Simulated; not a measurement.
# WF+ (triplet): wave-function methods side by side, def2-SVP

One table from this session's results is given with a row withheld; the runs are named, their logs left out.

Program: an electronic-structure code, Gaussian basis. Level of theory: def2-SVP, core rule «outside noble gas», up to 5 orbitals frozen. These are calculated values, not measurements.

Plan: UHF; CCSD(T) on ROHF; CCSD(T) on UHF; CISD; CCSDT(Q) on UHF; CASSCF and MRCISD+Q, 12 electrons in 10 orbitals; CASSCF and NEVPT2, 12 electrons in 10 orbitals.

23 further runs of the same task are left out: 5 for a known fault of the program, 8 that didn't finish, 10 set aside as unsound or not needed.

### What is computed

The geometry is a PBE0/def2-TZVP stationary point (not a proven minimum) of the parent state, kept for this charge and spin. No spin-orbit coupling is included. Elements past krypton take def2 core potentials.

2 atoms, charge 1, spin multiplicity 3.

Atoms are counted from 1 here; the program's logs count them from 0.

Bond lengths: W1–F2 1.838 Å.

As a file:

```xyz
2

W     0.0000    0.0000    0.0000
F     0.0000    0.0000    1.8382
```

The first run:

Input file in.yaml:

```yaml
crystal:
  periodic: [false, false, false]
  atoms:
    - {symbol: W, position_ang: [0.000000, 0.000000, 0.000000]}
    - {symbol: F, position_ang: [0.000000, 0.000000, 1.838237]}
basis:
  gaussian: {orbitals: def2-SVP}
total_charge: 1
magnetization: {spin_polarized: true, initial_magnetization: 2}
hamiltonian: {xc: hf}
output: {orbitals: {seedname: orbitals}}
```

Command:

```console
$ dft run in.yaml --threads 1 --pin off --events-out ev --progress --plain --max-ram 2393MiB
```

Among the steps run: UHF; CCSD(T) on ROHF; CCSD(T) on UHF; CISD; CCSDT(Q) on UHF; CASSCF and MRCISD+Q, 12 electrons in 10 orbitals; CASSCF and NEVPT2, 12 electrons in 10 orbitals.

One of the session's tables, all rows but one given; the rest of the session is left out.

It belongs to the step «Misses and costs». 

```
          method  from UCCSDT(Q) (meV)
            ROHF               +9486.8
             UHF               +8427.6
            RMP2               +2154.0
            UMP2               +1358.6
           RCCSD               +1790.7
           UCCSD                +696.9
        RCCSD(T)               +1446.0
        UCCSD(T)                +171.9
          UCCSDT                 +90.2
       UCCSDT(Q)                     0
  CASSCF valence               +7055.7
  NEVPT2 valence                     ?
  MRCISD valence               +1702.3
MRCISD+Q valence               +1395.5
```

**Question.** Estimate the row for NEVPT2 valence.

The run gave: from UCCSDT(Q) (meV): +2373.4. In the column «from UCCSDT(Q) (meV)» it lies between RMP2 (+2154.0) and CASSCF valence (+7055.7).

Not comparable, so not listed: CISD (they don't share determinant, frozen orbitals or solution with the rows shown, or repeat one).

Limits of these values: The determinant is far from a pure spin state, so its energy mixes those of several spin states (harmless only where they are near-degenerate, as at dissociation). The program flags RCCSD(T), UCCSD(T), UCCSDT(Q) as in doubt, so the zero of the table is itself unsure. Warnings: spin contamination; large T1 diagnostic. Restricted and unrestricted rows rest on different reference determinants; where their highest levels disagree by more than a few hundredths of an eV, they describe different states and don't form one ladder. Warnings in the runs' records: large orbital response.

Cost: 7 timed runs behind this (inputs of 2 atoms) needed 3.6 s to 2.6 min of wall time each (median 18 s), on one thread of Arm Neoverse V2. Among them: CCSDT(Q)/def2-SVP, 89 s; CCSD(T)/def2-SVP (2 runs), 33 s to 2.6 min each. The times give a sense of scale, and aren't a controlled comparison. The hosts were shared, and the program was a development build.
